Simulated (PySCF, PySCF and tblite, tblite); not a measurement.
# C4H8Ge: telling isomers apart by computed NMR, part 2 of 4

PySCF and tblite. Atoms count from 0.

### Step 10. Couplings, isomer B, conformer 1: B3LYP/6-31G*+pcJ-1

Job settings and geometry (Å):

```
{"job": {"xc": "B3LYP", "basis": {"default": "6-31G*", "H": "pcJ-1"}, "nuclei": ["H", "F", "P", "Si", "B"], "kind": "j"}, "charge": 0, "multiplicity": 1}
C      2.754695     0.450860     0.261618
C      1.438328    -0.005590    -0.133474
C      0.358180    -0.399915    -0.473759
C     -0.954442    -0.856921    -0.870436
Ge    -2.392896     0.232794    -0.051887
H      2.890294     0.315213     1.334573
H      2.870146     1.508170     0.023281
H      3.523247    -0.115190    -0.265133
H     -1.043970    -0.808413    -1.959543
H     -1.082305    -1.901886    -0.573412
H     -3.739560    -0.265274    -0.481640
H     -2.286599     1.668720    -0.451464
H     -2.339506     0.177919     1.440332
```

What it wrote:

```text
coarse grid: 47912 points
cycle   1  E = -2233.8817273810  dE = -1.412e-01  |g| = 5.636e-01  |ddm| = 3.360e+00
cycle   2  E = -2233.8734441422  dE =  8.283e-03  |g| = 6.183e-01  |ddm| = 1.028e+00
cycle   3  E = -2233.9409930376  dE = -6.755e-02  |g| = 3.975e-02  |ddm| = 6.194e-01
cycle   4  E = -2233.9412730722  dE = -2.800e-04  |g| = 1.586e-02  |ddm| = 6.734e-02
cycle   5  E = -2233.9413274930  dE = -5.442e-05  |g| = 4.318e-03  |ddm| = 1.831e-02
cycle   6  E = -2233.9413313852  dE = -3.892e-06  |g| = 2.270e-03  |ddm| = 7.449e-03
final grid: 100848 points
cycle   7  E = -2233.9413013136  dE =  5.967e-06  |g| = 5.353e-03  |ddm| = 6.649e-03
cycle   8  E = -2233.9412661743  dE =  3.514e-05  |g| = 1.291e-02  |ddm| = 1.602e-02
cycle   9  E = -2233.9413085900  dE = -4.242e-05  |g| = 3.246e-04  |ddm| = 1.138e-02
cycle  10  E = -2233.9413086107  dE = -2.066e-08  |g| = 1.888e-05  |ddm| = 2.806e-04
cycle  11  E = -2233.9413086108  dE = -8.913e-11  |g| = 4.556e-06  |ddm| = 2.385e-05
converged SCF energy = -2233.9413086108

Indirect spin-spin couplings (Hz)
  i      j    bonds     total        FC       PSO       DSO        SD
  5 H    6 H    2    -16.960   -16.487     2.413    -2.885         -
  5 H    7 H    2    -16.809   -16.323     2.413    -2.900         -
  5 H    8 H    5      6.337     6.653     0.683    -0.998         -
  5 H    9 H    5      2.447     2.603     0.377    -0.533         -
  5 H   10 H    6     -0.513     0.376     0.355    -1.244         -
  5 H   11 H    6     -0.178    -0.051     0.197    -0.323         -
  6 H    7 H    2    -16.790   -16.305     2.413    -2.899         -
  6 H    8 H    5      1.645     1.817     0.406    -0.578         -
  6 H    9 H    5      6.387     6.706     0.684    -1.003         -
  6 H   10 H    6     -0.319     0.586     0.349    -1.254         -
  6 H   12 H    6     -0.153    -0.062     0.158    -0.249         -
  7 H    8 H    5      2.820     2.954     0.364    -0.499         -
  7 H    9 H    5      1.959     2.107     0.393    -0.540         -
  7 H   10 H    6      0.726     1.484     0.418    -1.176         -
  7 H   11 H    6     -0.303    -0.109     0.368    -0.562         -
  7 H   12 H    6     -0.325    -0.110     0.385    -0.600         -
  8 H    9 H    2    -16.771   -17.396     2.173    -1.548         -
  8 H   10 H    3     -0.741    -0.175     0.276    -0.842         -
  8 H   11 H    3      0.017     0.706     0.309    -0.998         -
  8 H   12 H    3      7.589    10.520     1.215    -4.146         -
  9 H   10 H    3     -0.742    -0.176     0.276    -0.842         -
  9 H   11 H    3      7.606    10.535     1.215    -4.144         -
  9 H   12 H    3      0.008     0.699     0.310    -1.000         -
 10 H   11 H    2      6.307    10.004     0.896    -4.593         -
 10 H   12 H    2      6.294     9.988     0.896    -4.590         -
 11 H   12 H    2      5.502     9.133     0.872    -4.503         -
```

It took 13 s on 1 thread of AMD EPYC 7B13, shared host.

Key values: HOMO -6.41 eV, LUMO 0.72 eV; dipole 0.65 D.

### Step 11. Boltzmann average, isomer B: properties at PBE0/pcSseg-1

Job settings and geometry (Å):

```
{"job": {"study": "conf", "smiles": "CC#C[CH2][GeH3]", "search": {"seed": 7270, "n_embed": 45, "ff_keep": 10, "window": 2.5, "nmax": 3, "temps": [250, 298.15, 350], "t_ref": 298.15, "order": 0.0005}, "level": {"nmr": {"xc": "PBE0", "basis": "pcSseg-1"}, "sp": {"xc": "CAM-B3LYP", "basis": "def2-TZVP"}, "j": {"xc": "B3LYP", "basis": {"default": "6-31G*", "H": "pcJ-1"}, "nuclei": ["H", "F", "P", "Si", "B"]}}, "kind": "conf"}, "charge": 0, "multiplicity": 1}
C      2.754695     0.450860     0.261618
C      1.438328    -0.005590    -0.133474
C      0.358180    -0.399915    -0.473759
C     -0.954442    -0.856921    -0.870436
Ge    -2.392896     0.232794    -0.051887
H      2.890294     0.315213     1.334573
H      2.870146     1.508170     0.023281
H      3.523247    -0.115190    -0.265133
H     -1.043970    -0.808413    -1.959543
H     -1.082305    -1.901886    -0.573412
H     -3.739560    -0.265274    -0.481640
H     -2.286599     1.668720    -0.451464
H     -2.339506     0.177919     1.440332
```

What it wrote:

```text
conformer  sym    E(xTB)   E(DFT)   G(298.15 K)  weight  dipole/D
    1     Cs      0.000    0.000    0.000   1.0000    0.489

mean shielding (ppm) by class
class atoms           250 K   298.15 K      350 K
  0 C  0            182.054    182.054    182.054
  1 C  1            105.497    105.497    105.497
  2 C  2            104.802    104.802    104.802
  3 C  3            186.464    186.464    186.464
  4 Ge 4            1557.63    1557.63    1557.63
  5 H  5,6,7         29.774     29.774     29.774
  6 H  8,9           29.777     29.777     29.777
  7 H  10,11,12      28.101     28.101     28.101
```

The search (ETKDG and KDG, UFF, GFN2-xTB) embedded 45 structures, kept 2 distinct ones after the force field and 1 after xTB; 1 was carried on (window 2.5 kcal/mol at the search's own energies). Energies: CAM-B3LYP/def2-TZVP with D3(BJ).

The conformers at 298 K:

```
no.  group  mirror pair  ΔE xTB  ΔE DFT    ΔG  weight (%)  μ (D)      A, B, C (GHz)
  1     Cs           no    0.00    0.00  0.00       100.0   0.49  11.28, 1.07, 1.00
```

Energies in kcal/mol. ΔG holds xTB vibrations and rotation, symmetry numbers and mirror pairs.

Shifts against references run at the same level (¹³C TMS 186.9, ⁷³Ge GeMe4 1331, ¹H TMS 31.72 ppm of shielding), by class of atoms, at 298 K:

```csv
atoms,environment,average
C2,alkyne carbon,82.1
C1,alkyne carbon,81.4
C0,propargylic methyl carbon,4.9
C3,propargylic sp3 CH2 bonded to Ge,0.5
"H10, H11, H12",hydrogen on a germanium bonded to C,3.62
"H5, H6, H7",hydrogen on a propargylic methyl carbon,1.94
"H8, H9",hydrogen on a propargylic sp3 CH2 bonded to Ge,1.94
Ge4,"germanium bonded to C, 3 H",-227
```

Couplings (Hz, B3LYP/6-31G*+pcJ-1; one pair named for each class, the eight largest averages at most for each number of bonds), from conformers that hold 100 % of the weight:

| pair | bonds | average |
| --- | --- | --- |
| H5–H6 | 2 | -16.9 |
| H8–H9 | 2 | -16.8 |
| H10–H11 | 2 | 6.0 |
| H8–H10 | 3 | 2.3 |

Effective distances for nuclear Overhauser effects, ⟨r⁻⁶⟩^(−1/6) as a mean over all pairs of two classes, so longer than the nearest pair where a class holds remote atoms (Å): H8···H10 3.27.

### Step 12. GFN2-xTB relaxation, isomer C, conformer 1

Job settings and geometry (Å):

```
{"job": {"xc": "GFN2-xTB", "basis": "xTB", "kind": "relax"}, "charge": 0, "multiplicity": 1}
C     -1.866300    -0.037900    -1.113000
C     -1.012500    -0.109200    -0.118100
C     -0.516700     0.254100     1.300300
C      0.274100    -0.637000     0.521400
Ge     1.863300     0.131400    -0.282200
H     -1.705300    -0.595800    -2.026600
H     -2.755300     0.593300    -1.023100
H     -0.195500     1.322900     1.360200
H     -1.155200    -0.203400     2.085600
H      0.219000    -1.724100     0.792000
H      2.198000    -0.645500    -1.589400
H      1.600000     1.618400    -0.634400
H      3.048000     0.033300     0.709600
```

What it wrote:

```text
step      E/eV     max force
  0    -393.57154    3.782
  1    -393.90400    2.102
  2    -394.03326    0.796
  3    -394.07638    1.208
  4    -394.10243    0.412
  5    -394.11485    0.337
  6    -394.12731    0.265
  7    -394.13319    0.187
  8    -394.13684    0.144
  9    -394.13999    0.178
 10    -394.14266    0.188
 11    -394.14442    0.115
 12    -394.14547    0.107
 13    -394.14630    0.092
 14    -394.14713    0.099
 15    -394.14779    0.072
 16    -394.14828    0.056
 17    -394.14874    0.067
 18    -394.14925    0.071
 19    -394.14980    0.062
 20    -394.15029    0.057
 21    -394.15068    0.055
 22    -394.15104    0.048
 23    -394.15144    0.071
 24    -394.15193    0.092
 25    -394.15248    0.085
 26    -394.15298    0.060
 27    -394.15338    0.050
 28    -394.15369    0.050
 29    -394.15395    0.052
 30    -394.15418    0.034
 31    -394.15418    0.034
 32    -394.15428    0.027
 33    -394.15443    0.030
 34    -394.15448    0.044
 35    -394.15456    0.025
 36    -394.15463    0.020
 37    -394.15468    0.020
 38    -394.15472    0.018
 39    -394.15476    0.016
 40    -394.15479    0.015
 41    -394.15482    0.015
 42    -394.15485    0.017
 43    -394.15489    0.018
 44    -394.15493    0.020
 45    -394.15497    0.021
 46    -394.15501    0.017
 47    -394.15506    0.020
 48    -394.15511    0.019
 49    -394.15516    0.021
 50    -394.15521    0.020
 51    -394.15525    0.017
 52    -394.15529    0.019
 53    -394.15533    0.016
 54    -394.15537    0.015
 55    -394.15540    0.013
 56    -394.15543    0.011
 57    -394.15545    0.013
 58    -394.15548    0.014
 59    -394.15550    0.012
 60    -394.15551    0.010
 61    -394.15552    0.008
 62    -394.15553    0.008
 63    -394.15554    0.005
 64    -394.15554    0.005
 65    -394.15554    0.005
 66    -394.15555    0.006
 67    -394.15555    0.006
 68    -394.15555    0.005
 69    -394.15556    0.003
```

The energy fell by 0.584 eV, and the atoms moved 0.11 Å (root mean square).

### Step 13. Shieldings, isomer C, conformer 1: PBE0/pcSseg-1

Job settings and geometry (Å):

```
{"job": {"xc": "PBE0", "basis": "pcSseg-1", "kind": "nmr", "pop": false}, "charge": 0, "multiplicity": 1}
C     -1.906044    -0.054866    -1.058259
C     -1.028840    -0.108325    -0.089223
C     -0.636252     0.295565     1.256415
C      0.253281    -0.609020     0.408216
Ge     1.926364     0.103563    -0.304088
H     -1.753428    -0.577918    -1.988584
H     -2.821240     0.507516    -0.961331
H     -0.318531     1.319244     1.413021
H     -1.154313    -0.130984     2.104939
H      0.283896    -1.656386     0.692432
H      2.343572    -0.610031    -1.550113
H      1.765792     1.553043    -0.627043
H      3.041353    -0.030913     0.685890
```

What it wrote:

```text
coarse grid: 47912 points
cycle   1  E = -2233.4033335928  dE = -3.450e-02  |g| = 8.759e-01  |ddm| = 3.389e+00
cycle   2  E = -2233.3878341020  dE =  1.550e-02  |g| = 8.675e-01  |ddm| = 9.067e-01
cycle   3  E = -2233.4639986431  dE = -7.616e-02  |g| = 7.810e-02  |ddm| = 5.688e-01
cycle   4  E = -2233.4647395242  dE = -7.409e-04  |g| = 2.753e-02  |ddm| = 7.940e-02
cycle   5  E = -2233.4649114781  dE = -1.720e-04  |g| = 7.915e-03  |ddm| = 2.677e-02
cycle   6  E = -2233.4649275075  dE = -1.603e-05  |g| = 1.282e-03  |ddm| = 8.894e-03
cycle   7  E = -2233.4649278927  dE = -3.851e-07  |g| = 5.288e-04  |ddm| = 2.075e-03
final grid: 100848 points
cycle   8  E = -2233.4649524560  dE =  2.084e-08  |g| = 6.652e-04  |ddm| = 1.535e-03
cycle   9  E = -2233.4649523620  dE =  9.406e-08  |g| = 9.019e-04  |ddm| = 1.650e-03
cycle  10  E = -2233.4649525630  dE = -2.010e-07  |g| = 1.019e-04  |ddm| = 9.527e-04
cycle  11  E = -2233.4649525657  dE = -2.630e-09  |g| = 9.308e-06  |ddm| = 8.660e-05
cycle  12  E = -2233.4649525657  dE = -1.819e-11  |g| = 2.136e-06  |ddm| = 1.006e-05
converged SCF energy = -2233.4649525657

GIAO shielding tensors (ppm)
atom      isotropic    diamagn.    paramagn.     s11        s22        s33       span
  0 C       77.782     255.965    -178.183    -23.604     88.081    168.868    192.472
  1 C       46.146     262.059    -215.913    -52.148     -4.059    194.645    246.793
  2 C      176.740     251.726     -74.985    148.979    166.931    214.311     65.332
  3 C      185.274     252.373     -67.099    159.428    173.348    223.045     63.618
  4 Ge    1538.400    2754.639   -1216.239   1448.090   1482.313   1684.797    236.707
  5 H       25.916      31.450      -5.534     23.228     23.887     30.634      7.406
  6 H       25.869      29.529      -3.659     23.418     23.947     30.242      6.824
  7 H       30.777      31.295      -0.518     24.753     29.218     38.360     13.607
  8 H       30.283      30.450      -0.167     24.952     26.134     39.762     14.810
  9 H       30.801      31.207      -0.405     23.888     27.201     41.315     17.427
 10 H       27.929      29.068      -1.140     21.012     22.918     39.856     18.843
 11 H       28.744      29.159      -0.415     22.093     24.289     39.851     17.758
 12 H       27.863      28.696      -0.833     21.175     22.632     39.781     18.606
```

Wall time 11 s (1 thread of AMD EPYC 7B13, shared host).

Key values: HOMO -7.42 eV, LUMO 0.02 eV; dipole 0.54 D.

### Step 14. Single-point energy, isomer C, conformer 1: CAM-B3LYP/def2-TZVP

Changed since step 13:

```diff
@@ -1,2 +1,2 @@
-{"job": {"xc": "PBE0", "basis": "pcSseg-1", "kind": "nmr", "pop": false}, "charge": 0, "multiplicity": 1}
+{"job": {"xc": "CAM-B3LYP", "basis": "def2-TZVP", "kind": "sp"}, "charge": 0, "multiplicity": 1}
 C     -1.906044    -0.054866    -1.058259
```

What it wrote:

```text
coarse grid: 47912 points
cycle   1  E = -2234.1923598756  dE =  1.639e-01  |g| = 6.886e-01  |ddm| = 2.743e+00
cycle   2  E = -2234.1974715089  dE = -5.112e-03  |g| = 7.281e-01  |ddm| = 7.819e-01
cycle   3  E = -2234.2406839584  dE = -4.321e-02  |g| = 2.780e-02  |ddm| = 3.837e-01
cycle   4  E = -2234.2408047483  dE = -1.208e-04  |g| = 1.681e-02  |ddm| = 5.564e-02
cycle   5  E = -2234.2408693132  dE = -6.456e-05  |g| = 3.501e-03  |ddm| = 1.427e-02
cycle   6  E = -2234.2408717023  dE = -2.389e-06  |g| = 1.541e-03  |ddm| = 4.346e-03
final grid: 100848 points
cycle   7  E = -2234.2408701059  dE =  3.459e-07  |g| = 2.095e-03  |ddm| = 3.815e-03
cycle   8  E = -2234.2408692531  dE =  8.528e-07  |g| = 2.808e-03  |ddm| = 3.149e-03
cycle   9  E = -2234.2408711604  dE = -1.907e-06  |g| = 1.087e-04  |ddm| = 1.790e-03
cycle  10  E = -2234.2408711629  dE = -2.502e-09  |g| = 1.892e-05  |ddm| = 1.011e-04
cycle  11  E = -2234.2408711631  dE = -1.983e-10  |g| = 5.316e-06  |ddm| = 7.610e-05
converged SCF energy = -2234.2408711631
```

It took 11 s on 1 thread of AMD EPYC 7B13, shared host.

Key values: HOMO -8.69 eV, LUMO 1.08 eV; dipole 0.60 D.

### Step 15. Couplings, isomer C, conformer 1: B3LYP/6-31G*+pcJ-1

Changed since step 14:

```diff
@@ -1,2 +1,2 @@
-{"job": {"xc": "CAM-B3LYP", "basis": "def2-TZVP", "kind": "sp"}, "charge": 0, "multiplicity": 1}
+{"job": {"xc": "B3LYP", "basis": {"default": "6-31G*", "H": "pcJ-1"}, "nuclei": ["H", "F", "P", "Si", "B"], "kind": "j"}, "charge": 0, "multiplicity": 1}
 C     -1.906044    -0.054866    -1.058259
```

What it wrote:

```text
coarse grid: 47912 points
cycle   1  E = -2233.8757185829  dE =  3.076e-02  |g| = 5.406e-01  |ddm| = 3.214e+00
cycle   2  E = -2233.8583800626  dE =  1.734e-02  |g| = 6.288e-01  |ddm| = 9.646e-01
cycle   3  E = -2233.9273589480  dE = -6.898e-02  |g| = 3.670e-02  |ddm| = 5.723e-01
cycle   4  E = -2233.9274610572  dE = -1.021e-04  |g| = 3.116e-02  |ddm| = 6.339e-02
cycle   5  E = -2233.9277032296  dE = -2.422e-04  |g| = 6.793e-03  |ddm| = 3.242e-02
cycle   6  E = -2233.9277161258  dE = -1.290e-05  |g| = 1.594e-03  |ddm| = 8.237e-03
cycle   7  E = -2233.9277167525  dE = -6.267e-07  |g| = 2.925e-04  |ddm| = 1.783e-03
final grid: 100848 points
cycle   8  E = -2233.9277298092  dE = -4.171e-09  |g| = 3.947e-04  |ddm| = 1.321e-03
cycle   9  E = -2233.9277297618  dE =  4.748e-08  |g| = 5.917e-04  |ddm| = 1.016e-03
cycle  10  E = -2233.9277298489  dE = -8.713e-08  |g| = 5.795e-05  |ddm| = 5.887e-04
cycle  11  E = -2233.9277298498  dE = -9.140e-10  |g| = 1.288e-05  |ddm| = 6.688e-05
converged SCF energy = -2233.9277298498

Indirect spin-spin couplings (Hz)
  i      j    bonds     total        FC       PSO       DSO        SD
  5 H    6 H    2     -1.384    -0.827     2.936    -3.492         -
  5 H    7 H    4     -3.349    -2.825     1.068    -1.592         -
  5 H    8 H    4     -3.213    -2.663     1.081    -1.631         -
  5 H    9 H    4     -2.777    -2.730     0.391    -0.437         -
  5 H   10 H    5      0.258    -0.003    -0.194     0.454         -
  5 H   12 H    5     -1.655    -0.196     0.520    -1.979         -
  6 H    7 H    4     -2.271    -2.137     0.408    -0.542         -
  6 H    8 H    4     -2.255    -2.059     0.430    -0.626         -
  6 H    9 H    4     -3.774    -3.315     1.042    -1.501         -
  6 H   10 H    5     -0.563    -0.072     0.540    -1.031         -
  6 H   12 H    5     -0.865     0.240     0.638    -1.743         -
  7 H    8 H    2    -10.187    -9.930     2.405    -2.662         -
  7 H    9 H    3      6.943     7.406     1.953    -2.416         -
  7 H   10 H    4     -1.736     0.568     0.687    -2.990         -
  7 H   11 H    4      0.893    -0.208    -0.684     1.784         -
  8 H    9 H    3     11.621    11.232     0.322     0.067         -
  8 H   10 H    4      1.035     2.429     0.884    -2.278         -
  8 H   11 H    4     -0.704    -0.185     0.848    -1.368         -
  8 H   12 H    4     -1.035    -0.531     0.510    -1.015         -
  9 H   10 H    3     -1.048    -0.302     0.319    -1.066         -
  9 H   11 H    3      6.227     8.976     1.210    -3.959         -
  9 H   12 H    3     -1.266    -0.584     0.300    -0.982         -
 10 H   11 H    2      4.758     8.522     0.846    -4.610         -
 10 H   12 H    2      7.313    10.942     0.871    -4.500         -
 11 H   12 H    2      6.046     9.775     0.847    -4.577         -
```

Wall time 13 s (1 thread of AMD EPYC 7B13, shared host).

In short: HOMO -6.92 eV, LUMO 0.09 eV; dipole 0.71 D.

### Step 16. The ensemble, isomer C: properties at PBE0/pcSseg-1

Job settings and geometry (Å):

```
{"job": {"study": "conf", "smiles": "C=C1C[C@@H]1[GeH3]", "search": {"seed": 7270, "n_embed": 45, "ff_keep": 10, "window": 2.5, "nmax": 3, "temps": [250, 298.15, 350], "t_ref": 298.15, "order": 0.0005}, "level": {"nmr": {"xc": "PBE0", "basis": "pcSseg-1"}, "sp": {"xc": "CAM-B3LYP", "basis": "def2-TZVP"}, "j": {"xc": "B3LYP", "basis": {"default": "6-31G*", "H": "pcJ-1"}, "nuclei": ["H", "F", "P", "Si", "B"]}}, "kind": "conf"}, "charge": 0, "multiplicity": 1}
C     -1.906044    -0.054866    -1.058259
C     -1.028840    -0.108325    -0.089223
C     -0.636252     0.295565     1.256415
C      0.253281    -0.609020     0.408216
Ge     1.926364     0.103563    -0.304088
H     -1.753428    -0.577918    -1.988584
H     -2.821240     0.507516    -0.961331
H     -0.318531     1.319244     1.413021
H     -1.154313    -0.130984     2.104939
H      0.283896    -1.656386     0.692432
H      2.343572    -0.610031    -1.550113
H      1.765792     1.553043    -0.627043
H      3.041353    -0.030913     0.685890
```

What it wrote:

```text
conformer  sym    E(xTB)   E(DFT)   G(298.15 K)  weight  dipole/D
    1     C1      0.000    0.000    0.000   1.0000    0.595

mean shielding (ppm) by class
class atoms           250 K   298.15 K      350 K
  0 C  0             77.782     77.782     77.782
  1 C  1             46.146     46.146     46.146
  2 C  2             176.74     176.74     176.74
  3 C  3            185.274    185.274    185.274
  4 Ge 4             1538.4     1538.4     1538.4
  5 H  5             25.916     25.916     25.916
  6 H  6             25.869     25.869     25.869
  7 H  7             30.777     30.777     30.777
  8 H  8             30.283     30.283     30.283
  9 H  9             30.801     30.801     30.801
 10 H  10,11,12      28.178     28.178     28.178
```

The search (ETKDG and KDG, UFF, GFN2-xTB) embedded 45 structures, kept 1 distinct ones after the force field and 1 after xTB; 1 was carried on (window 2.5 kcal/mol at the search's own energies). Energies: CAM-B3LYP/def2-TZVP with D3(BJ).

Conformer by conformer (298 K):

```csv
no.,group,mirror pair,ΔE xTB,ΔE DFT,ΔG,weight (%),μ (D),"A, B, C (GHz)"
1,C1,no,0.00,0.00,0.00,100.0,0.59,"7.47, 1.69, 1.49"
```

Energies in kcal/mol. ΔG holds xTB vibrations and rotation, symmetry numbers and mirror pairs.

Shifts against references run at the same level (¹³C TMS 186.9, ⁷³Ge GeMe4 1331, ¹H TMS 31.72 ppm of shielding), by class of atoms, at 298 K:

```
        atoms                               environment  average
           C1           fully substituted alkene carbon    140.8
           C0                      terminal =CH2 carbon    109.1
           C2                three-membered-ring carbon     10.2
           C3                three-membered-ring carbon      1.7
           H6        hydrogen on a terminal =CH2 carbon     5.85
           H5        hydrogen on a terminal =CH2 carbon     5.80
H10, H11, H12       hydrogen on a germanium bonded to C     3.54
           H8  hydrogen on a three-membered-ring carbon     1.43
           H7  hydrogen on a three-membered-ring carbon     0.94
           H9  hydrogen on a three-membered-ring carbon     0.92
          Ge4                germanium bonded to C, 3 H     -207
```

Couplings (Hz, B3LYP/6-31G*+pcJ-1; one pair named for each class, the eight largest averages at most for each number of bonds), from conformers that hold 100 % of the weight:

| pair | bonds | average |
| --- | --- | --- |
| H7–H8 | 2 | -10.2 |
| H10–H11 | 2 | 6.0 |
| H5–H6 | 2 | -1.4 |
| H8–H9 | 3 | 11.6 |
| H7–H9 | 3 | 6.9 |
| H9–H10 | 3 | 1.3 |
| H6–H9 | 4 | -3.8 |
| H5–H7 | 4 | -3.4 |
| H5–H8 | 4 | -3.2 |
| H5–H9 | 4 | -2.8 |
| H6–H7 | 4 | -2.3 |
| H6–H8 | 4 | -2.3 |

Effective distances for nuclear Overhauser effects, ⟨r⁻⁶⟩^(−1/6) as a mean over all pairs of two classes, so longer than the nearest pair where a class holds remote atoms (Å): H7···H8 1.81; H5···H6 1.84; H8···H9 2.53; H7···H9 3.12; H9···H10 3.34; H7···H10 3.35; H5···H9 3.54; H6···H7 3.54.

(Continued in part 3 of 4.)
